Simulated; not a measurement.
# C2F5 (pentafluoroethyl): UHF/STO-3G

What is the electronic atomisation energy of C2F5 (pentafluoroethyl) at UHF/STO-3G? 

The results are computed with an electronic-structure code.

33 further runs of the same task are left out: 33 set aside as unsound or not needed.

## Step 1: The structure to begin with

C2F5 has 7 atoms, charge 0, and is taken as a doublet. As SMILES, `F[C](F)C(F)(F)F`. The shape is that of a PBE0-D4/def2-TZVP optimisation.

Bond lengths: F1–C2 1.312 Å, C2–F3 1.312 Å, C2–C4 1.514 Å, C4–F5 1.327 Å, C4–F6 1.327 Å, C4–F7 1.338 Å. Angles: F1–C2–F3 112.2°, F1–C2–C4 114.4°, F3–C2–C4 114.4°, C2–C4–F5 109.8°, C2–C4–F6 109.7°, C2–C4–F7 111.6°, F5–C4–F6 109.4°, F5–C4–F7 108.1°, F6–C4–F7 108.1°.

## Step 2: The energy at UHF/STO-3G

molecule.yaml reads:

```yaml
basis:
  gaussian:
    orbitals: STO-3G
crystal:
  periodic: [false, false, false]
  atoms:
    - {symbol: F, position_ang: [1.561030, -0.846020, 0.512950]}
    - {symbol: C, position_ang: [0.322010, -0.468420, 0.723150]}
    - {symbol: F, position_ang: [-0.464130, -1.481230, 1.002660]}
    - {symbol: C, position_ang: [-0.228340, 0.480800, -0.320510]}
    - {symbol: F, position_ang: [0.577960, 1.527090, -0.444820]}
    - {symbol: F, position_ang: [-1.434800, 0.896110, 0.043240]}
    - {symbol: F, position_ang: [-0.333720, -0.108340, -1.516660]}
accuracy: high
magnetization:
  spin_polarized: true
  initial_magnetization: 1
output: {orbitals: {seedname: orbitals}}
hamiltonian:
  xc: hf
```

Launch:

```
$ dft run molecule.yaml --threads 1 --pin off --max-ram 3480MiB --events-out events.jsonl --progress --plain --runs-dir runs
```

What it wrote:

```text
Warning: RAYON_NUM_THREADS=1 ignored (pool sized by the plan → 1); use --threads N
Functional definition: HF
  name "HF"
  exchange = exact_x
  correlation = 0
757 factors; integrals over basis functions are off by at most 4.2e-8 eV
mean field evaluation 1: about -15365.2106 eV, gradient 3.3e1 eV
mean field evaluation 2: about -15365.5503 eV, gradient 3.3e1 eV
mean field evaluation 4: about -15373.0367 eV, gradient 2.4e0 eV
mean field evaluation 8: about -15373.1425 eV, gradient 1.0e-1 eV
mean field -15373.14266135 eV, -564.9525725142 hartree, gradient 1.7e-8 eV, S^2 0.755773; 0 other end points of the search recorded, 0 dependent functions left out
reference -15373.14266135 eV, -564.9525725142 hartree; 29, 28 occupied and 6, 7 virtual orbitals, 757 factors
Total energy: -15373.14266135 eV, -564.9525725142 hartree
```

Run time: 0.58 s. Hardware: 1 thread of Intel Xeon Platinum 8488C (Sapphire Rapids), shared host; peak memory 0.12 GiB.

## Step 3: The C atom at the same level

job.yaml reads:

```yaml
crystal:
  periodic: [false, false, false]
  atoms:
    - {symbol: C, position_ang: [0.000000, 0.000000, 0.000000]}
basis:
  gaussian:
    orbitals: STO-3G
magnetization:
  spin_polarized: true
  initial_magnetization: 2
hamiltonian:
  xc: hf
accuracy: high
```

Launch:

```
$ dft run job.yaml --threads 1 --pin off --max-ram 3480MiB --events-out events.jsonl --progress --plain --runs-dir runs
```

What it wrote:

```text
Warning: RAYON_NUM_THREADS=1 ignored (pool sized by the plan → 1); use --threads N
[... 4 set-up lines as earlier in the session ...]
15 factors; integrals over basis functions are off by at most 9.8e-10 eV
mean field evaluation 1: about -1012.2198 eV, gradient 0.0e0 eV
mean field evaluation 2: about -1012.2198 eV, gradient 0.0e0 eV
mean field -1012.21982732 eV, -37.1983925466 hartree, gradient 0.0e0 eV, S^2 2.000000; 2 other end points of the search recorded, 0 dependent functions left out
reference -1012.21982732 eV, -37.1983925466 hartree; 4, 2 occupied and 1, 3 virtual orbitals, 15 factors
Total energy: -1012.21982732 eV, -37.1983925466 hartree
```

Wall time 0.04 s (1 thread of Intel Xeon Platinum 8488C (Sapphire Rapids), shared host).

## Step 4: The F atom at the same level

in.yaml reads:

```yaml
crystal:
  periodic: [false, false, false]
  atoms:
    - {symbol: F, position_ang: [0.000000, 0.000000, 0.000000]}
basis:
  gaussian:
    orbitals: STO-3G
magnetization:
  spin_polarized: true
  initial_magnetization: 1
hamiltonian:
  xc: hf
accuracy: high
```

Run the same way, it converges to -97.98651 Eh (log not shown).

## Step 5: Outcome

At UHF/STO-3G:

| quantity | value |
| --- | --- |
| molecule: total energy | -564.95257 Eh |
| molecule: HOMO energy (highest over α and β) | -8.78 eV |
| molecule: LUMO energy (lowest over α and β) | 6.50 eV |
| molecule: ⟨S²⟩ | 0.756 |
| C atom: total energy | -37.19839 Eh |
| C atom: ⟨S²⟩ | 2.000 |
| F atom: total energy | -97.98651 Eh |
| F atom: ⟨S²⟩ | 0.750 |
| electronic atomisation energy | 16.960 eV |

Taking the molecule apart into free atoms costs 16.96 eV (1636 kJ/mol), before zero-point energy and without spin-orbit coupling. Hartree–Fock lacks the correlation of the bonding pairs, which as a rule makes this value much too low; in minimal bases other errors can mask that. In a minimal basis such a difference can be off by several eV, whatever the method.
